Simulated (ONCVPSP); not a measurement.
# Zn: generating and testing an ONCV potential

Aim: build the potential from the settings below, then test how well it stands in for the atom: other configurations, scattering, ghost states and the plane-wave cutoff that it needs.

Method: ONCVPSP 4.0.1.1 (patched build), PBE, scalar-relativistic.

**1. The atom and the settings**

Typed settings, in words:

```json
{"element": "zinc (Zn, Z = 30)", "type": "optimised norm-conserving Vanderbilt (ONCV)", "frozen core": "[Ne]", "valence charge": "20", "reference configuration": "3s2 3p6 3d10 4s2", "partial waves": "3s+4s: rc 1.15 bohr, ncon 4, nbas 9, qcut 12.6 1/bohr, 2 projectors; 3p: rc 0.85 bohr, ncon 4, nbas 7, qcut 15.3 1/bohr, 2 projectors, debl 2.2 Ha; 3d: rc 0.80 bohr, ncon 5, nbas 10, qcut 22 1/bohr, 1 projector", "local potential": "polynomial inside 0.80 bohr (lpopt 3, dvloc0 -1 Ha)", "core correction": "not asked for"}
```

The outer shells as boxes (Hund's rule for the drawing; the calculation is spin-unpolarised):

```
[Ne] core
3s [↑↓]
3p [↑↓][↑↓][↑↓]
3d [↑↓][↑↓][↑↓][↑↓][↑↓]
4s [↑↓]
```

An earlier all-electron run gives the scale for the radii.

All-electron outer shells of the reference configuration (PBE, scalar-relativistic, ld1.x):

```tsv
shell	level (eV)	outermost node (bohr)	outermost maximum (bohr)
2p	-1004.03	–	0.15
3s	-129.23	0.28	0.59
3p	-83.40	0.25	0.59
3d	-10.14	–	0.57
4s	-5.98	0.85	2.09
4p	-1.12	0.92	3.08
```

**2. Generating the potential**

The input, Zn.dat:

```
# ATOM AND REFERENCE CONFIGURATION
# atsym  z   nc   nv     iexc    psfile
  Zn 30.00    3    4        4      upf
#
#   n    l    f
    1    0    2.00
    2    0    2.00
    2    1    6.00
    3    0    2.00
    3    1    6.00
    3    2   10.00
    4    0    2.00
#
# PSEUDOPOTENTIAL AND OPTIMIZATION
# lmax
    2
#
#   l,   rc,      ep,       ncon, nbas, qcut
    0    1.15    0.00    4    9   12.60
    1    0.85    0.00    4    7   15.30
    2    0.80    0.00    5   10   22.00
#
# LOCAL POTENTIAL
# lloc, lpopt,  rc(5),   dvloc0
    4    3    0.80   -1.00
#
# VANDERBILT-KLEINMAN-BYLANDER PROJECTORs
# l, nproj, debl
    0    2    3.50
    1    2    2.20
    2    1    3.50
#
# MODEL CORE CHARGE
# icmod, fcfact, rcfact
    0    0.00    0.00
#
# LOG DERIVATIVE ANALYSIS
# epsh1, epsh2, depsh
   -6.00    5.00    0.04
#
# OUTPUT GRID
# rlmax, drl
    6.00    0.01
#
# TEST CONFIGURATIONS
# ncnf
    4
# nvcnf
#   n    l    f
    4
    3    0    2.00
    3    1    6.00
    3    2   10.00
    4    0    1.00
#
    4
    3    0    2.00
    3    1    6.00
    3    2   10.00
    4    0    0.00
#
    4
    3    0    2.00
    3    1    6.00
    3    2    9.00
    4    0    0.00
#
    5
    3    0    2.00
    3    1    6.00
    3    2   10.00
    4    0    1.00
    4    1    1.00
#
```

Launch:

```sh
$ oncvpsp.x < Zn.dat > Zn.out
```

The output, Zn.out (without the consistency checks and plot data):

```text
ONCVPSP  (Optimized Norm-Conservinng Vanderbilt PSeudopotential)
scalar-relativistic version 4.0.1.1, modified

#   n    l    f        energy (Ha)
    1    0    2.00    -3.5006446E+02
    2    0    2.00    -4.2567923E+01
    2    1    6.00    -3.6897366E+01
    3    0    2.00    -4.7492011E+00
    3    1    6.00    -3.0649849E+00
    3    2   10.00    -3.7265387E-01
    4    0    2.00    -2.1971926E-01

Reference configufation results
  iterations    29
  all-electron total energy (Ha)   -1.79601874D+03

Begin loop to  construct optimized pseudo wave functions
and semi-local pseudopoentials for all angular momenta

Calculating optimized projector #   1

 for l=   0

    Fraction of norm inside rc  0.949240
    Optimizing pswf for qcut=  12.60 a_B^-1,  ecut=  79.44 Ha
    Residual kinetic energy error=  5.80D-08 Ha

    Energy error per electron        Cutoff
         Ha          eV             Ha
         0.01000     0.27211       36.35
         0.00100     0.02721       48.75
         0.00010     0.00272       58.51
         0.00001     0.00027       66.29

Calculating optimized projector #   2

 for l=   0

    Fraction of norm inside rc  0.036656
    Optimizing pswf for qcut=  12.60 a_B^-1,  ecut=  79.44 Ha
    Residual kinetic energy error=  4.82D-08 Ha

    Energy error per electron        Cutoff
         Ha          eV             Ha
         0.01000     0.27211       12.36
         0.00100     0.02721       40.39
         0.00010     0.00272       53.27
         0.00001     0.00027       63.16

WARNING wellstate: negative energy specified for n= 4 l=  1
WARNING scattering state with energy  0.25000000
WARNING will be used for the first projector

   Wellstate for l =  1  n =  4
     eigenvalue =   0.2500
     asymptotic potential =   0.7500
     half-point radius =  3.1645

Calculating optimized projector #   1

 for l=   1

    Fraction of norm inside rc  0.729835
    Optimizing pswf for qcut=  15.28 a_B^-1,  ecut= 116.81 Ha
    Residual kinetic energy error=  1.80D-06 Ha

    Energy error per electron        Cutoff
         Ha          eV             Ha
         0.01000     0.27211       37.28
         0.00100     0.02721       61.85
         0.00010     0.00272       90.96
         0.00001     0.00027      105.90

Calculating optimized projector #   2

 for l=   1

    Fraction of norm inside rc  0.035151
    Optimizing pswf for qcut=  15.28 a_B^-1,  ecut= 116.81 Ha
    Residual kinetic energy error=  4.08D-07 Ha

    Energy error per electron        Cutoff
         Ha          eV             Ha
         0.01000     0.27211       28.02
         0.00100     0.02721       38.64
         0.00010     0.00272       70.13
         0.00001     0.00027       95.83

Calculating optimized projector #   1

 for l=   2

    Fraction of norm inside rc  0.520837
    Optimizing pswf for qcut=  21.97 a_B^-1,  ecut= 241.45 Ha
    Residual kinetic energy error=  1.54D-06 Ha

    Energy error per electron        Cutoff
         Ha          eV             Ha
         0.01000     0.27211      140.53
         0.00100     0.02721      171.48
         0.00010     0.00272      196.12
         0.00001     0.00027      216.52

Construct Vanderbilt / Kleinmman-Bylander projectors

B matrix Hermiticity error, ll=   0
   1   2    5.5427E-04

  Orthonormal projector coefficients  1.5836E+01  3.0735E+00

B matrix Hermiticity error, ll=   1
   1   2    4.5517E-04

  Orthonormal projector coefficients  5.6337E+00  8.4025E-01

Pseudoatom total energy -226.886863

Diagnostic tests using Vanderbilt-Kleinman-Bylander pseudopotentials
  1 or more projectors used as specified by nproj input data

   l    rcore       rmatch      e in        delta e   norm test  slope test

   0   1.1531527   1.1881649  -4.7492011   0.0000120   1.0002587   1.0002399
   0   1.1531527   1.1881649  -0.2197193   0.0000078   1.0000566   1.0000445

   1   0.8550427   0.8810036  -3.0649849   0.0000152   1.0002150   1.0002936
   1   0.8550427   0.8810036   0.2500000   0.0002578   1.0005186   1.0005186

   2   0.8005897   0.8248974  -0.3726539   0.0000193   1.0000093   1.0000127

 Testing for bound ghosts
   n   l    E NL Schr. Eq   E Basis Diag.   E Cutoff

   1   0       -4.749189       -4.749187    263.60
   2   0       -0.219711       -0.022260    263.60

   2   1       -3.064970       -3.063631    304.22

   3   2       -0.372635       -0.325098    690.58

 Testing for highly-localized positive-energy ghosts
       l    <radius>/rc     E Basis Diag.   E Cutoff

Test configuration 0

   n   l     f        eae           eps        diff
   1   0  2.0000 -350.06445616
   2   0  2.0000  -42.56792348
   2   1  6.0000  -36.89736575
   3   0  2.0000   -4.74920109   -4.74918907    1.20D-05
   3   1  6.0000   -3.06498485   -3.06496963    1.52D-05
   3   2 10.0000   -0.37265387   -0.37263456    1.93D-05
   4   0  2.0000   -0.21971926   -0.21971147    7.79D-06

    Total energies and differences
      AE_ref= -1.79601874D+03  AE_tst= -1.79601874D+03  dif=  0.00D+00
      PS_ref= -2.26886863D+02  PS_tst= -2.26886863D+02  dif=  4.80D-12
      PSP excitation error= -4.80D-12

Test configuration 1

   n   l     f        eae           eps        diff
   1   0  2.0000 -350.42135238
   2   0  2.0000  -42.91734076
   2   1  6.0000  -37.24740084
   3   0  2.0000   -5.10449800   -5.10404571    4.52D-04
   3   1  6.0000   -3.42081080   -3.42059620    2.15D-04
   3   2 10.0000   -0.72618666   -0.72621252   -2.59D-05
   4   0  1.0000   -0.51441851   -0.51437111    4.74D-05

    Total energies and differences
      AE_ref= -1.79601874D+03  AE_tst= -1.79565534D+03  dif=  3.63D-01
      PS_ref= -2.26886863D+02  PS_tst= -2.26523447D+02  dif=  3.63D-01
      PSP excitation error= -1.42D-05

Test configuration 2

   n   l     f        eae           eps        diff
   1   0  2.0000 -350.83756540
   2   0  2.0000  -43.32207430
   2   1  6.0000  -37.65307431
   3   0  2.0000   -5.51656336   -5.51550758    1.06D-03
   3   1  6.0000   -3.83325218   -3.83274515    5.07D-04
   3   2 10.0000   -1.13393886   -1.13403928   -1.00D-04

    Total energies and differences
      AE_ref= -1.79601874D+03  AE_tst= -1.79497759D+03  dif=  1.04D+00
      PS_ref= -2.26886863D+02  PS_tst= -2.25845713D+02  dif=  1.04D+00
      PSP excitation error=  4.07D-06

Test configuration 3

   n   l     f        eae           eps        diff
   1   0  2.0000 -351.62881192
   2   0  2.0000  -44.13272502
   2   1  6.0000  -38.46184034
   3   0  2.0000   -6.28704514   -6.28843503   -1.39D-03
   3   1  6.0000   -4.59603184   -4.59652670   -4.95D-04
   3   2  9.0000   -1.86385530   -1.86418846   -3.33D-04

    Total energies and differences
      AE_ref= -1.79601874D+03  AE_tst= -1.79348800D+03  dif=  2.53D+00
      PS_ref= -2.26886863D+02  PS_tst= -2.24355778D+02  dif=  2.53D+00
      PSP excitation error= -3.43D-04

Test configuration 4

   n   l     f        eae           eps        diff
   1   0  2.0000 -350.14717402
   2   0  2.0000  -42.64629352
   2   1  6.0000  -36.97601048
   3   0  2.0000   -4.83172740   -4.83145366    2.74D-04
   3   1  6.0000   -3.14775197   -3.14763823    1.14D-04
   3   2 10.0000   -0.45364362   -0.45367471   -3.11D-05
   4   0  1.0000   -0.27200652   -0.27198337    2.32D-05
   4   1  1.0000   -0.07720344   -0.07719687    6.57D-06

    Total energies and differences
      AE_ref= -1.79601874D+03  AE_tst= -1.79583182D+03  dif=  1.87D-01
      PS_ref= -2.26886863D+02  PS_tst= -2.26699923D+02  dif=  1.87D-01
      PSP excitation error= -1.13D-05
```

It took 5 s on 1 thread of Neoverse-N1, shared host.

The projector energies used in the p channel were -3.065, 0.250 Ha; the program set a typed value aside.

Partial waves on a coarse radial grid (AE all-electron, PS pseudo):

| r (bohr) | 3p AE | 3p PS | 3d AE | 3d PS |
| --- | --- | --- | --- | --- |
| 0.057 | -0.4165 | 0.0313 | 0.0335 | 0.0110 |
| 0.115 | -0.6727 | 0.1234 | 0.1644 | 0.0809 |
| 0.172 | -0.5201 | 0.2642 | 0.3494 | 0.2315 |
| 0.230 | -0.1439 | 0.4432 | 0.5440 | 0.4468 |
| 0.288 | 0.2806 | 0.6396 | 0.7139 | 0.6729 |
| 0.345 | 0.6489 | 0.8294 | 0.8448 | 0.8562 |
| 0.402 | 0.9312 | 0.9976 | 0.9385 | 0.9760 |
| 0.460 | 1.1249 | 1.1321 | 0.9988 | 1.0360 |
| 0.518 | 1.2338 | 1.2204 | 1.0290 | 1.0525 |
| 0.575 | 1.2748 | 1.2605 | 1.0358 | 1.0460 |
| 0.632 | 1.2671 | 1.2582 | 1.0256 | 1.0283 |
| 0.690 | 1.2241 | 1.2204 | 1.0027 | 1.0030 |
| 0.747 | 1.1594 | 1.1584 | 0.9718 | 0.9718 |
| 0.805 | 1.0801 | 1.0798 | 0.9350 | 0.9350 |
| 0.862 | 0.9956 | 0.9954 | 0.8957 | 0.8957 |
| 0.920 | 0.9078 | 0.9077 | 0.8541 | 0.8541 |
| 0.977 | 0.8230 | 0.8229 | 0.8128 | 0.8128 |
| 1.035 | 0.7404 | 0.7402 | 0.7712 | 0.7712 |
| 1.092 | 0.6641 | 0.6639 | 0.7313 | 0.7313 |
| 1.150 | 0.5920 | 0.5919 | 0.6920 | 0.6920 |
| 1.208 | 0.5260 | 0.5259 | 0.6542 | 0.6542 |
| 1.265 | 0.4670 | 0.4669 | 0.6188 | 0.6188 |
| 1.322 | 0.4137 | 0.4136 | 0.5850 | 0.5850 |
| 1.380 | 0.3649 | 0.3648 | 0.5524 | 0.5524 |
| 1.438 | 0.3213 | 0.3213 | 0.5215 | 0.5216 |
| 1.495 | 0.2832 | 0.2831 | 0.4929 | 0.4929 |

**3. Transferability, from the output's test configurations**

The tests as a table, with energies relative to 3s2 3p6 3d10 4s2.

| valence configuration | charge | ΔE all-electron (eV) | error AE − PS (meV) |
| --- | --- | --- | --- |
| 3s2 3p6 3d10 4s1 | +1 | 9.889 | -0.4 |
| 3s2 3p6 3d10 4s0 | +2 | 28.331 | +0.1 |
| 3s2 3p6 3d9 4s0 | +3 | 68.865 | -9.3 |
| 3s2 3p6 3d10 4s1 4p1 | 0 | 5.087 | -0.3 |

**4. Does it scatter like the atom?**

Taken from the files of the generation run. The phase is arctan(r·R′/R) of the radial function R, unwrapped, with energies in Ha. A pole is an energy at which the radial function vanishes at the test radius. The pseudo phase is shifted by a multiple of π to meet the all-electron one at the reference energy. Levels narrower than the energy grid can be missing from the poles. The last column is the largest difference on the grid between −0.5 and +0.5 Ha.

```tsv
channel	radius (bohr)	reference (Ha)	poles AE	poles PS	window around the reference with phases within 0.05 rad (Ha)	largest difference near zero (rad)
s	1.17	-0.22	-4.00	-4.00	the whole range	0.000
p	0.87	-3.06	0.99	0.99	the whole range	0.000
d	0.81	-0.37	3.90	4.03	the whole range	0.001
```

Phases (rad) along the scan:

| E (Ha) | d AE | d PS | s AE | s PS |
| --- | --- | --- | --- | --- |
| -5.96 | 0.907 | 0.912 | 0.412 | 0.413 |
| -5.40 | 0.835 | 0.840 | -0.621 | -0.621 |
| -4.84 | 0.742 | 0.749 | -1.267 | -1.267 |
| -4.28 | 0.621 | 0.628 | -1.504 | -1.504 |
| -3.72 | 0.460 | 0.467 | -1.624 | -1.624 |
| -3.16 | 0.247 | 0.254 | -1.702 | -1.702 |
| -2.60 | -0.019 | -0.013 | -1.764 | -1.764 |
| -2.04 | -0.315 | -0.311 | -1.819 | -1.819 |
| -1.48 | -0.597 | -0.595 | -1.876 | -1.876 |
| -0.92 | -0.831 | -0.831 | -1.939 | -1.939 |
| -0.36 | -1.012 | -1.012 | -2.014 | -2.014 |
| 0.20 | -1.148 | -1.148 | -2.111 | -2.111 |
| 0.76 | -1.253 | -1.252 | -2.244 | -2.244 |
| 1.32 | -1.336 | -1.334 | -2.436 | -2.436 |
| 1.88 | -1.402 | -1.399 | -2.720 | -2.720 |
| 2.44 | -1.458 | -1.454 | -3.104 | -3.105 |
| 3.00 | -1.506 | -1.500 | -3.514 | -3.515 |
| 3.56 | -1.548 | -1.540 | -3.841 | -3.842 |
| 4.12 | -1.586 | -1.576 | -4.065 | -4.067 |
| 4.68 | -1.621 | -1.609 | -4.216 | -4.217 |

**5. Convergence and ghost test**

Read off the output, the cutoffs (Ha) at which the residual kinetic energy of the hardest occupied pseudo-wave falls to 1 and 0.1 mHa per electron: 171 Ha and 196 Ha.

The program's own ghost test: no bound ghost flagged; no localised positive-energy state flagged.

Cutoff (Ha) at which the first wave of each channel reaches a given error (Ha per electron):

| error | s | p | d |
| --- | --- | --- | --- |
| 1.0e-02 | 36.3 | 37.3 | 140.5 |
| 3.2e-03 | 43.0 | 42.4 | 156.9 |
| 1.0e-03 | 48.8 | 61.8 | 171.5 |
| 3.2e-04 | 54.0 | 80.2 | 184.7 |
| 1.0e-04 | 58.5 | 91.0 | 196.1 |
| 3.2e-05 | 62.6 | 99.0 | 207.1 |
| 1.0e-05 | 66.3 | 105.9 | 216.5 |

**6. Results**

| quantity | value |
| --- | --- |
| cutoffs for 1 and 0.1 mHa per electron, occupied waves | 171 Ha and 196 Ha |
| bound ghosts | none found |
| GHOST(+) flags | none at low energy |
| largest test error (AE − PS) | -9.3 meV, for 3s2 3p6 3d9 4s0 |
| largest phase difference near zero energy, channels read | 0.001 rad |
| projector energies reset by the program | p: -3.065, 0.250 Ha |

**Reading.** By total energies transferability is good: the largest error is 9.3 meV on 68.9 eV, for 3s2 3p6 3d9 4s0. It counts as very hard, with 171 Ha needed at the looser tolerance. At the looser tolerance the 3d wave is the slowest; 3p needs 62 Ha. It is free of bound ghosts as far as tested. Near zero energy the phases of the channels with partial waves agree within 0.001 rad. All of this concerns the isolated atom, not yet a solid.
